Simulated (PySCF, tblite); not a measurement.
**C₂H₉FGe₂O: geometry, infrared bands and NMR shifts**

Aim: predict the infrared bands and NMR shifts of C₂H₉FGe₂O (`C[O][Ge@@]([CH3])([F])[GeH3]`).

Computed with tblite 0.8.0 and PySCF 2.14.0, with density-fitted response routines of our own, on a single molecule in the gas phase. Atoms count from 0, in the outputs and in this text.

**1. The molecule as given**

15 atoms, charge 0, multiplicity 1; geometry from: force field or distance geometry start.

Bonds of the start (Å): C0–O1 1.41, O1–Ge2 1.79, Ge2–C3 1.95, Ge2–F4 1.76, Ge2–Ge5 2.40, C0–H6 1.12, C0–H7 1.11, C0–H8 1.11, C3–H9 1.12, C3–H10 1.10, C3–H11 1.12, Ge5–H12 1.55, Ge5–H13 1.55, Ge5–H14 1.55.

**2. Relaxing the molecule with GFN2-xTB**

The job: settings as JSON, then the geometry in Å.

```
{"job": {"kind": "relax", "xc": "GFN2-xTB", "basis": "xTB"}, "charge": 0, "multiplicity": 1}
C      2.292800     0.300300     0.446100
O      1.487400    -0.496900    -0.397300
Ge    -0.184700    -0.475500     0.250900
C     -1.238400    -1.828600    -0.670600
F     -0.204900    -0.801500     1.981000
Ge    -1.196500     1.663600    -0.173000
H      1.929800     1.360300     0.444400
H      3.327900     0.307600     0.059100
H      2.324000    -0.106400     1.482900
H     -2.282600    -1.822000    -0.274100
H     -1.244800    -1.632900    -1.753900
H     -0.791200    -2.835500    -0.472100
H     -2.664500     1.652000     0.336900
H     -0.393700     2.760900     0.580800
H     -1.165100     1.962600    -1.690600
```

Launch:

```console
$ OMP_NUM_THREADS=1 python probes_run.py task.json out
```

The driver reads the jobs from task.json and runs them one after another.

The program printed:

```text
step      E/eV     max force
  0    -587.05251    1.393
  1    -587.16737    0.966
  2    -587.25899    0.729
  3    -587.28622    0.550
  4    -587.32342    0.377
  5    -587.34026    0.388
  6    -587.36874    0.328
  7    -587.38842    0.341
  8    -587.40773    0.395
  9    -587.42013    0.386
 10    -587.42766    0.273
 11    -587.43288    0.181
 12    -587.43758    0.254
 13    -587.44139    0.245
 14    -587.44491    0.186
 15    -587.44834    0.165
 16    -587.45140    0.163
 17    -587.45401    0.191
 18    -587.45659    0.178
 19    -587.45947    0.160
 20    -587.46296    0.193
 21    -587.46758    0.254
 22    -587.47303    0.269
 23    -587.47797    0.215
 24    -587.48162    0.143
 25    -587.48421    0.115
 26    -587.48662    0.160
 27    -587.48938    0.196
 28    -587.49197    0.169
 29    -587.49385    0.103
 30    -587.49528    0.094
 31    -587.49667    0.097
 32    -587.49810    0.120
 33    -587.49953    0.131
 34    -587.50079    0.113
 35    -587.50191    0.089
 36    -587.50306    0.091
 37    -587.50438    0.122
 38    -587.50578    0.132
 39    -587.50696    0.096
 40    -587.50770    0.061
 41    -587.50812    0.051
 42    -587.50841    0.054
 43    -587.50867    0.044
 44    -587.50888    0.040
 45    -587.50905    0.038
 46    -587.50920    0.031
 47    -587.50935    0.032
 48    -587.50950    0.028
 49    -587.50961    0.022
 50    -587.50967    0.020
 51    -587.50974    0.023
 52    -587.50984    0.028
 53    -587.50997    0.025
 54    -587.51008    0.026
 55    -587.51016    0.023
 56    -587.51024    0.022
 57    -587.51036    0.028
 58    -587.51053    0.035
 59    -587.51073    0.031
 60    -587.51095    0.044
 61    -587.51122    0.054
 62    -587.51158    0.053
 63    -587.51203    0.055
 64    -587.51240    0.041
 65    -587.51263    0.037
 66    -587.51279    0.038
 67    -587.51304    0.051
 68    -587.51343    0.068
 69    -587.51390    0.060
 70    -587.51425    0.040
 71    -587.51445    0.034
 72    -587.51461    0.028
 73    -587.51477    0.035
 74    -587.51489    0.025
 75    -587.51495    0.014
 76    -587.51499    0.018
 77    -587.51505    0.026
 78    -587.51517    0.036
 79    -587.51535    0.042
 80    -587.51551    0.030
 81    -587.51559    0.018
 82    -587.51563    0.018
 83    -587.51567    0.018
 84    -587.51573    0.023
 85    -587.51580    0.024
 86    -587.51587    0.023
 87    -587.51593    0.019
 88    -587.51599    0.021
 89    -587.51608    0.029
 90    -587.51620    0.032
 91    -587.51633    0.032
 92    -587.51642    0.027
 93    -587.51650    0.030
 94    -587.51661    0.041
 95    -587.51688    0.064
 96    -587.51709    0.059
 97    -587.51730    0.030
 98    -587.51744    0.028
 99    -587.51758    0.030
100    -587.51772    0.039
101    -587.51783    0.027
102    -587.51790    0.021
103    -587.51795    0.022
104    -587.51800    0.025
105    -587.51821    0.033
106    -587.51835    0.028
107    -587.51849    0.020
108    -587.51855    0.015
109    -587.51859    0.017
110    -587.51864    0.020
111    -587.51870    0.019
112    -587.51877    0.019
113    -587.51885    0.026
114    -587.51897    0.033
115    -587.51915    0.037
116    -587.51942    0.046
117    -587.51968    0.034
118    -587.51984    0.027
119    -587.51992    0.026
120    -587.51999    0.021
121    -587.52004    0.015
122    -587.52007    0.013
123    -587.52009    0.014
124    -587.52011    0.013
125    -587.52014    0.014
126    -587.52017    0.014
127    -587.52021    0.014
128    -587.52025    0.018
129    -587.52030    0.021
130    -587.52036    0.028
131    -587.52048    0.036
132    -587.52068    0.040
133    -587.52096    0.040
134    -587.52120    0.033
135    -587.52136    0.023
136    -587.52144    0.016
137    -587.52149    0.022
138    -587.52153    0.020
139    -587.52156    0.014
140    -587.52158    0.009
```

Step by step: (not every step is listed)

```csv
step,energy from step 0 (eV),largest force (eV/Å)
0,0.0000,1.3928
1,-0.1149,0.9656
2,-0.2065,0.7288
3,-0.2337,0.5496
4,-0.2709,0.3773
5,-0.2877,0.3879
6,-0.3162,0.3284
7,-0.3359,0.3408
8,-0.3552,0.3946
20,-0.4104,0.1932
32,-0.4456,0.1202
44,-0.4564,0.0403
56,-0.4577,0.0224
68,-0.4609,0.0682
80,-0.4630,0.0296
92,-0.4639,0.0272
104,-0.4655,0.0250
116,-0.4669,0.0459
128,-0.4677,0.0178
135,-0.4688,0.0234
136,-0.4689,0.0159
137,-0.4690,0.0223
138,-0.4690,0.0198
139,-0.4691,0.0143
140,-0.4691,0.0087
```

Close pairs (by a distance rule), those that changed most:

```csv
bond,before (Å),after (Å),change (Å)
Ge5–H12,1.554,1.498,-0.056
Ge5–H13,1.555,1.502,-0.053
Ge2–F4,1.761,1.807,+0.047
Ge5–H14,1.547,1.504,-0.043
Ge2–C3,1.947,1.983,+0.036
C3–H11,1.119,1.085,-0.034
Ge2–Ge5,2.404,2.435,+0.031
C3–H9,1.117,1.086,-0.031
```

The end geometry stands in the next job.

**3. Vibrational analysis with GFN2-xTB**

The job: settings as JSON, then the geometry in Å.

```
{"job": {"kind": "ir", "xc": "GFN2-xTB", "basis": "xTB"}, "charge": 0, "multiplicity": 1}
C      2.262446     0.341541     0.311439
O      1.312457    -0.637594    -0.043065
Ge    -0.434057    -0.473002     0.202071
C     -1.174966    -2.083309    -0.687500
F     -0.657120    -0.822105     1.961220
Ge    -1.120830     1.853305    -0.017191
H      1.973495     1.334467    -0.056125
H      3.210687     0.056644    -0.147647
H      2.389077     0.392599     1.395166
H     -2.162564    -2.304476    -0.294759
H     -1.239074    -1.936583    -1.760639
H     -0.510392    -2.915516    -0.478214
H     -2.607487     2.020395     0.062853
H     -0.539741     2.743787     1.043174
H     -0.706345     2.437838    -1.340041
```

The program printed:

```text
mode    cm-1     km/mol
  1      43.6      0.21
  2      49.6      1.06
  3      57.2      1.19
  4      78.5      3.07
  5      89.4      3.76
  6     100.6      2.05
  7     125.0      3.05
  8     152.2     11.96
  9     194.3     17.26
 10     237.5     13.29
 11     271.9     38.53
 12     388.4      9.21
 13     399.1     12.53
 14     416.7    151.28
 15     465.8    162.15
 16     553.9     53.42
 17     731.8    669.76
 18     766.7     43.61
 19     775.7    102.41
 20     843.6    143.07
 21     852.8    131.72
 22    1050.3    136.46
 23    1132.2      2.86
 24    1136.2      6.60
 25    1283.0      3.38
 26    1411.0      0.39
 27    1431.8      6.61
 28    1432.6      0.90
 29    1472.8      2.53
 30    1482.1      3.43
 31    1912.5    147.36
 32    2009.9    483.76
 33    2036.3    466.18
 34    2875.2     57.51
 35    2950.4     27.97
 36    2973.7     31.44
 37    3024.5      1.72
 38    3033.1     16.48
 39    3035.7     11.16
```

Which atoms move in the most intense modes:

```
cm⁻¹  km/mol                                   atoms
 417   151.3                       F4 77 %, Ge2 20 %
 466   162.2                       O1 66 %, Ge2 19 %
 732   669.8  H11 22 %, H14 21 %, H13 19 %, H12 18 %
 844   143.1            H14 52 %, H13 27 %, H12 20 %
1050   136.5                        O1 49 %, C0 46 %
1912   147.4            H14 48 %, H13 33 %, H12 19 %
2010   483.8                      H13 50 %, H14 46 %
2036   466.2                      H12 77 %, H13 16 %
```

**4. NMR shieldings: PBE0/pcSseg-1**

Settings changed since step 3:

```diff
@@ -1,2 +1,2 @@
-{"job": {"kind": "ir", "xc": "GFN2-xTB", "basis": "xTB"}, "charge": 0, "multiplicity": 1}
+{"job": {"kind": "nmr", "xc": "PBE0", "basis": "pcSseg-1"}, "charge": 0, "multiplicity": 1}
 C      2.262446     0.341541     0.311439
```

Method: GIAO PBE0/pcSseg-1 NMR shielding, non-relativistic, gas phase.

The program printed:

```text
coarse grid: 57920 points
cycle   1  E = -4409.2633572414  dE = -1.016e+00  |g| = 1.507e+00  |ddm| = 3.535e+00
cycle   2  E = -4408.7875543716  dE =  4.758e-01  |g| = 2.190e+00  |ddm| = 2.329e+00
cycle   3  E = -4409.4758037154  dE = -6.882e-01  |g| = 3.596e-01  |ddm| = 1.812e+00
cycle   4  E = -4409.4966526427  dE = -2.085e-02  |g| = 1.067e-01  |ddm| = 2.842e-01
cycle   5  E = -4409.4980580249  dE = -1.405e-03  |g| = 3.318e-02  |ddm| = 8.790e-02
cycle   6  E = -4409.4982441079  dE = -1.861e-04  |g| = 1.070e-02  |ddm| = 2.774e-02
cycle   7  E = -4409.4982608073  dE = -1.670e-05  |g| = 2.330e-03  |ddm| = 9.439e-03
cycle   8  E = -4409.4982621314  dE = -1.324e-06  |g| = 5.318e-04  |ddm| = 2.453e-03
final grid: 119656 points
cycle   9  E = -4409.4982503611  dE = -2.374e-08  |g| = 5.913e-04  |ddm| = 1.347e-03
cycle  10  E = -4409.4982503126  dE =  4.852e-08  |g| = 7.555e-04  |ddm| = 1.005e-03
cycle  11  E = -4409.4982504279  dE = -1.153e-07  |g| = 1.199e-04  |ddm| = 6.038e-04
cycle  12  E = -4409.4982504301  dE = -2.206e-09  |g| = 1.028e-05  |ddm| = 7.645e-05
cycle  13  E = -4409.4982504301  dE = -1.455e-11  |g| = 4.925e-06  |ddm| = 1.324e-05
converged SCF energy = -4409.4982504301

GIAO shielding tensors (ppm)
atom      isotropic    diamagn.    paramagn.     s11        s22        s33       span
  0 C      128.999     244.204    -115.205    100.110    104.281    182.607     82.497
  1 O      258.879     404.457    -145.577    134.988    312.453    329.197    194.209
  2 Ge    1195.389    2756.380   -1560.991   1126.584   1164.702   1294.880    168.296
  3 C      177.325     254.192     -76.867    164.606    170.186    197.183     32.577
  4 F      317.341     478.558    -161.217    234.649    347.623    369.751    135.101
  5 Ge    1690.969    2757.148   -1066.179   1657.638   1697.069   1718.198     60.560
  6 H       27.980      30.822      -2.843     22.702     27.567     33.670     10.968
  7 H       27.534      28.519      -0.985     22.971     24.941     34.690     11.720
  8 H       27.583      29.547      -1.963     23.382     24.745     34.624     11.242
  9 H       30.870      29.274       1.596     26.003     28.095     38.511     12.508
 10 H       31.052      30.780       0.272     26.260     28.328     38.567     12.307
 11 H       30.480      30.017       0.463     25.446     28.119     37.876     12.430
 12 H       28.367      29.005      -0.638     21.629     22.838     40.634     19.005
 13 H       27.932      29.366      -1.434     21.138     22.841     39.818     18.680
 14 H       28.215      29.523      -1.309     21.417     22.799     40.428     19.012
```

Run time: 67 s. Hardware: 1 thread of Arm Neoverse N1, shared host; peak memory 0.83 GiB.

The references, computed at this level on geometries of the same kind, shield at (ppm): ¹H TMS 31.72, ¹³C TMS 186.9, ¹⁹F CFCl3 170.9, ¹⁷O H2O 336.1, ⁷³Ge GeMe4 1331. Their shielding less the atom's gives the shift. The references are single molecules in the gas phase, so shifts against H2O, NH3, PH3, H3PO4 or CFCl3 are not on the usual liquid scales and can be off by tens of ppm. Atoms listed in one row are averaged.

```
        atoms                               environment  σ (ppm)  δ (ppm)
           C0                 methyl carbon bonded to O    129.0     57.9
           C3                methyl carbon bonded to Ge    177.3      9.6
   H6, H7, H8   hydrogen on a methyl carbon bonded to O    27.70     4.02
H12, H13, H14      hydrogen on a germanium bonded to Ge    28.17     3.55
 H9, H10, H11  hydrogen on a methyl carbon bonded to Ge    30.80     0.92
           O1                    oxygen bonded to C, Ge    258.9     77.2
          Ge2           germanium bonded to C, F, Ge, O     1195      136
          Ge5               germanium bonded to Ge, 3 H     1691     -360
           F4                     fluorine bonded to Ge    317.3   -146.4
```

Charges from the same density, by scheme (e):

```
atoms  Mulliken    IAO  Hirshfeld  ESP fit
   C0     -0.01  -0.19      -0.05    -0.14
   O1     -0.72  -0.60      -0.25    -0.41
  Ge2      1.06   1.12       0.47     0.83
   C3     -0.56  -0.68      -0.19    -0.79
   F4     -0.51  -0.55      -0.29    -0.38
  Ge5     -0.10   0.16       0.22    -0.05
```

Mayer bond orders: C0–O1 0.91, O1–Ge2 0.83, Ge2–C3 0.99, Ge2–F4 0.77, Ge2–Ge5 0.86.

**5. Summary of results**

| quantity | value |
| --- | --- |
| strongest single infrared mode (GFN2-xTB) | 732 cm⁻¹, 670 km/mol |
| zero-point energy (GFN2-xTB) | 61.9 kcal/mol |
| ¹³C shifts against TMS (PBE0/pcSseg-1) | 57.9, 9.6 ppm |
| ¹H shifts against TMS (PBE0/pcSseg-1, means over atoms taken as alike) | 4.02, 3.55, 0.92 ppm |
| ¹⁷O shifts against H2O (PBE0/pcSseg-1) | 77.2 ppm |
| ⁷³Ge shifts against GeMe4 (PBE0/pcSseg-1) | 136, -360 ppm |
| ¹⁹F shifts against CFCl3 (PBE0/pcSseg-1) | -146.4 ppm |

**Reading.** Relaxing lowered the energy by 0.469 eV in 140 steps; the close pair that moved most is Ge5–H12, from 1.554 to 1.498 Å. All 39 modes are real, so the xTB geometry is a minimum. The strongest single mode, at 732 cm⁻¹, has its largest shares on H11, H14, H13 and H12 (the list is cut at 4 atoms). Unscaled tight-binding wavenumbers are off by several per cent, some by more. Its intensities can rank the bands wrongly. The most deshielded hydrogen is H6, H7, H8 (mean) (hydrogen on a methyl carbon bonded to O), at 4.02 ppm: its carbon carries O, hence the downfield position. At PBE0/pcSseg-1: The largest span, 194 ppm, is at O1, where the paramagnetic term is -146 ppm. Spin-orbit coupling is left out, which matters for shieldings and couplings at and beside the heavy atoms.
